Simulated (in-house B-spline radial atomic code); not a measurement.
# Rg⁹⁰⁺: ionisation energy by several methods

Aim: the ionisation energy of Rg⁹⁰⁺ by several methods, each as the difference of two self-consistent energies (Rg⁹⁰⁺ and the next ion, [Ar] 3d2).

Method: scalar-relativistic (X2C), several functionals, spin-polarised; spherical all-electron atom at the radial basis limit. Code: in-house B-spline radial atomic code version 1.

### 1 Starting point

- element: roentgenium (Z = 111)
- charge: +90
- electrons: 21
- configuration: [Ar] 3d3
- nucleus: Fermi, rms radius 6.052 fm

Outer shells as boxes (Hund's rule):

[Ar] 3d3
```
[Ar] core
3d [↑ ][↑ ][↑ ][  ][  ]
```

Where spins are not typed, each open shell is filled with up spins first.

The configuration is taken from the isoelectronic series, and need not be the lowest at this charge.

### 2 SCAN

Input settings:

```ini
Z = 111
electrons = 21.0
configuration = [Ar] 3d3
hamiltonian = x2c
method = scan,scan
spin_polarised = True
nucleus = fermi
rms_radius = 6.0522139476378785
mass_number = 282
atomic_mass = 282.169343
speed_of_light = 137.035999084
```

Results of the run (chosen fields of its result record, rounded):

```text
{
  "status": "converged",
  "scf [iteration, energy, orbital gradient]": [
    [1, -35207.8632901, 0.402],
    [2, -35207.8769372, 0.00206],
    [3, -35207.8769374, 0.00104],
    [4, -35207.8769375, 0.000525],
    [5, -35207.8769375, 6.75e-06],
    [6, -35207.8769375, 1.02e-07]
  ],
  "energy [hartree]": {"total": -35207.8769375, "kinetic": 53419.7220196, "nuclear": -91495.7646974, "coulomb": 3247.53228348, "xc": -379.366543151},
  "orbitals [hartree, bohr; first row names the columns]": [
    ["name", "occ", "eps", "<r>", "<r^2>", "<1/r>", "r_max"],
    ["1s up", 1.0, -7165.4761, 0.008928, 0.00012132, 227.47, 0.0042489],
    ["1s down", 1.0, -7165.4598, 0.0089279, 0.00012131, 227.47, 0.0042488],
    ["2s up", 1.0, -1694.2809, 0.040431, 0.0020162, 57.177, 0.034554],
    ["2s down", 1.0, -1693.1978, 0.040404, 0.0020135, 57.227, 0.034543],
    ["2p up", 3.0, -1373.6401, 0.040514, 0.0020378, 32.643, 0.030865],
    ["2p down", 3.0, -1372.6026, 0.040478, 0.0020341, 32.669, 0.030846],
    ["3s up", 1.0, -648.14237, 0.1043, 0.012612, 20.091, 0.09881],
    ["3s down", 1.0, -646.48295, 0.10442, 0.01264, 20.041, 0.098871],
    ["3p up", 3.0, -558.51658, 0.11051, 0.014282, 13.512, 0.10449],
    ["3p down", 3.0, -556.99614, 0.11067, 0.01432, 13.482, 0.10458],
    ["3d up", 3.0, -502.44273, 0.1019, 0.01201, 11.636, 0.085933]
  ],
  "sum_r [bohr^k]": {"-1": 921.3003, "1": 1.519632, "2": 0.1635768},
  "radius_at_0.001 [bohr]": 0.387,
  "radius_enclosing [bohr]": {"0.5": 0.06339, "0.9": 0.1404, "0.99": 0.2023},
  "slater [hartree]": {
    "F0(3p up,3p up)": 8.1631,
    "F2(3p up,3p up)": 3.9558,
    "F0(3p up,3p down)": 8.157,
    "F2(3p up,3p down)": 3.9541,
    "F0(3p up,3d up)": 8.3853,
    "F2(3p up,3d up)": 3.9809,
    "G1(3p up,3d up)": 4.2808,
    "G3(3p up,3d up)": 2.8622,
    "F0(3p down,3p down)": 8.1509,
    "F2(3p down,3p down)": 3.9524,
    "F0(3p down,3d up)": 8.379,
    "F2(3p down,3d up)": 3.9787,
    "F0(3d up,3d up)": 8.872,
    "F2(3d up,3d up)": 4.5771,
    "F4(3d up,3d up)": 2.9594
  },
  "ionisation_energy [hartree]": 506.512965
}
```

Run time: 0.49 s. Hardware: 1 thread, shared host.

The run also solves the next ion with the same method; the record keeps the difference, ionisation_energy. radius_at_0.001 is where the density falls to 0.001 electrons per bohr³. Meta-GGA runs start from a PBE run whose iterations are not counted.

Radial density 4πr²n(r) and radial functions P(r) = rR(r):

| r (bohr) | 4πr²n | 3p down | 3d up |
| --- | --- | --- | --- |
| 0.000783 | 91.79 | 0.0603 | 0.0002 |
| 0.00109 | 116.8 | 0.0911 | 0.0005 |
| 0.00150 | 143.1 | 0.1363 | 0.0011 |
| 0.00209 | 169.7 | 0.2079 | 0.0024 |
| 0.00289 | 190.4 | 0.3142 | 0.0053 |
| 0.00401 | 199.7 | 0.4744 | 0.0119 |
| 0.00555 | 192.1 | 0.7041 | 0.0264 |
| 0.00770 | 169.4 | 1.0213 | 0.0583 |
| 0.0107 | 146.4 | 1.4213 | 0.1272 |
| 0.0148 | 148.3 | 1.8349 | 0.2660 |
| 0.0205 | 184.5 | 2.1119 | 0.5338 |
| 0.0284 | 217.3 | 1.9690 | 1.0016 |
| 0.0394 | 187.4 | 1.0800 | 1.7135 |
| 0.0546 | 120.8 | -0.6035 | 2.5640 |
| 0.0757 | 112.4 | -2.4604 | 3.1901 |
| 0.105 | 120.6 | -3.2859 | 3.0737 |
| 0.145 | 61.20 | -2.4964 | 2.0931 |
| 0.202 | 9.642 | -1.0196 | 0.8573 |
| 0.279 | 0.3683 | -0.2002 | 0.1833 |
| 0.387 | 0.001885 | -0.0139 | 0.0150 |

On the record's full grid the radial density has clear maxima near r = 0.0040, 0.028, 0.089 bohr.

X-ray form factor of the spherical density:

| sinθ/λ (1/Å) | f (electrons) |
| --- | --- |
| 0 | 21.000 |
| 0.1 | 20.988 |
| 0.2 | 20.952 |
| 0.3 | 20.892 |
| 0.4 | 20.808 |
| 0.6 | 20.573 |
| 0.8 | 20.249 |
| 1 | 19.845 |
| 1.4 | 18.824 |
| 1.8 | 17.587 |
| 2.5 | 15.150 |
| 4 | 10.331 |
| 6 | 6.817 |

### 3 r2SCAN

Changes to the settings of step 2:

```diff
@@ -4,3 +4,3 @@
 hamiltonian = x2c
-method = scan,scan
+method = r2scan
 spin_polarised = True
```

Result record:

```text
{
  "status": "converged",
  "scf [iteration, energy, orbital gradient]": [
    [1, -35206.8915701, 0.393],
    [2, -35206.9031087, 0.00214],
    [3, -35206.903109, 0.00106],
    [4, -35206.9031091, 0.000525],
    [5, -35206.9031091, 1.07e-05],
    [6, -35206.9031091, 5.27e-07]
  ],
  "energy [hartree]": {"total": -35206.9031091, "kinetic": 53418.678029, "nuclear": -91494.6121946, "coulomb": 3247.41440717, "xc": -378.383350674},
  "orbitals [hartree, bohr; first row names the columns]": [
    ["name", "occ", "eps", "<r>"],
    ["1s up", 1.0, -7165.4352, 0.0089281],
    ["1s down", 1.0, -7165.4305, 0.008928],
    ["2s up", 1.0, -1694.0914, 0.040432],
    ["2s down", 1.0, -1693.0305, 0.040406],
    ["2p up", 3.0, -1373.5346, 0.040514],
    ["2p down", 3.0, -1372.5201, 0.040479],
    ["3s up", 1.0, -648.06622, 0.1043],
    ["3s down", 1.0, -646.42703, 0.10442],
    ["3p up", 3.0, -558.48149, 0.11052],
    ["3p down", 3.0, -556.96949, 0.11068],
    ["3d up", 3.0, -502.42471, 0.10191]
  ],
  "sum_r [bohr^k]": {"-1": 921.2913, "1": 1.519704, "2": 0.1635934},
  "ionisation_energy [hartree]": 506.492586
}
```

Run time: 0.3 s. Hardware: 1 thread, shared host.

### 4 LDA (PW92)

Changes to the settings of step 3:

```diff
@@ -4,3 +4,3 @@
 hamiltonian = x2c
-method = r2scan
+method = lda,pw
 spin_polarised = True
```

Result record:

```text
{
  "status": "converged",
  "scf [iteration, energy, orbital gradient]": [
    [1, -35106.3717743, 20.0],
    [2, -35182.0492645, 0.911],
    [3, -35182.3791293, 0.421],
    [4, -35182.4496094, 0.195],
    [5, -35182.4686202, 0.0145],
    [6, -35182.468732, 2.38e-05],
    [7, -35182.468732, 3.48e-07]
  ],
  "energy [hartree]": {"total": -35182.468732, "kinetic": 53348.7661912, "nuclear": -91423.8617496, "coulomb": 3246.33274071, "xc": -353.705914366},
  "orbitals [hartree, bohr; first row names the columns]": [
    ["name", "occ", "eps", "<r>"],
    ["1s up", 1.0, -7153.3024, 0.0089369],
    ["1s down", 1.0, -7153.2813, 0.0089368],
    ["2s up", 1.0, -1690.2214, 0.040478],
    ["2s down", 1.0, -1689.399, 0.040461],
    ["2p up", 3.0, -1371.5425, 0.040528],
    ["2p down", 3.0, -1370.7533, 0.040504],
    ["3s up", 1.0, -646.43104, 0.10436],
    ["3s down", 1.0, -645.19421, 0.10443],
    ["3p up", 3.0, -557.57159, 0.11057],
    ["3p down", 3.0, -556.42521, 0.11067],
    ["3d up", 3.0, -502.1701, 0.10187]
  ],
  "sum_r [bohr^k]": {"-1": 920.4613, "1": 1.520038, "2": 0.1636732},
  "ionisation_energy [hartree]": 506.314342
}
```

Run time: 0.19 s. Hardware: 1 thread, shared host.

### 5 RPBE

Changes to the settings of step 4:

```diff
@@ -4,3 +4,3 @@
 hamiltonian = x2c
-method = lda,pw
+method = rpbe,pbe
 spin_polarised = True
```

Result record:

```text
{
  "status": "converged",
  "scf [iteration, energy, orbital gradient]": [
    [1, -35135.811826, 20.2],
    [2, -35212.261459, 0.893],
    [3, -35212.5813362, 0.414],
    [4, -35212.6499065, 0.192],
    [5, -35212.6684813, 0.014],
    [6, -35212.6685864, 1.9e-05],
    [7, -35212.6685864, 3.57e-07]
  ],
  "energy [hartree]": {"total": -35212.6685864, "kinetic": 53455.0473938, "nuclear": -91531.1160544, "coulomb": 3247.61755051, "xc": -384.217476325},
  "orbitals [hartree, bohr; first row names the columns]": [
    ["name", "occ", "eps", "<r>"],
    ["1s up", 1.0, -7160.286, 0.0089254],
    ["1s down", 1.0, -7160.2807, 0.0089253],
    ["2s up", 1.0, -1691.758, 0.040437],
    ["2s down", 1.0, -1690.9713, 0.040416],
    ["2p up", 3.0, -1371.7652, 0.040518],
    ["2p down", 3.0, -1371.0066, 0.04049],
    ["3s up", 1.0, -646.98667, 0.10428],
    ["3s down", 1.0, -645.72118, 0.10437],
    ["3p up", 3.0, -557.7582, 0.11054],
    ["3p down", 3.0, -556.59711, 0.11066],
    ["3d up", 3.0, -502.2331, 0.10188]
  ],
  "sum_r [bohr^k]": {"-1": 921.7739, "1": 1.519644, "2": 0.1635948},
  "ionisation_energy [hartree]": 506.370259
}
```

It took 0.19 s on 1 thread, shared host.

### 6 All methods side by side

| method | rung | total energy (hartree) | ΔSCF (eV) | −ε highest (eV) |
| --- | --- | --- | --- | --- |
| LDA (PW92) | LDA | -35182.4687 | 13777.5 | 13664.7 (3d up) |
| RPBE | GGA | -35212.6686 | 13779.0 | 13666.5 (3d up) |
| SCAN | meta-GGA | -35207.8769 | 13782.9 | 13672.2 (3d up) |
| r2SCAN | meta-GGA | -35206.9031 | 13782.4 | 13671.7 (3d up) |

For the ionisation energy the methods span 5.4 eV, from LDA (PW92) (13777.5 eV) to SCAN (13782.9 eV), which is 0.039 % of the mean. No tabulated value is at hand. Relativistic terms that a run leaves out are large in so heavy an atom.

Members of this set that are not shown: 3 used exact exchange with fractional occupations of an open shell, which is unsound here.

What each method cost (CPU seconds, one thread, shared host; runs marked * also made radial tables):

| method | CPU time |
| --- | --- |
| LDA (PW92) | 0.19 s |
| RPBE | 0.19 s |
| r2SCAN | 0.3 s |
| SCAN* | 0.49 s |
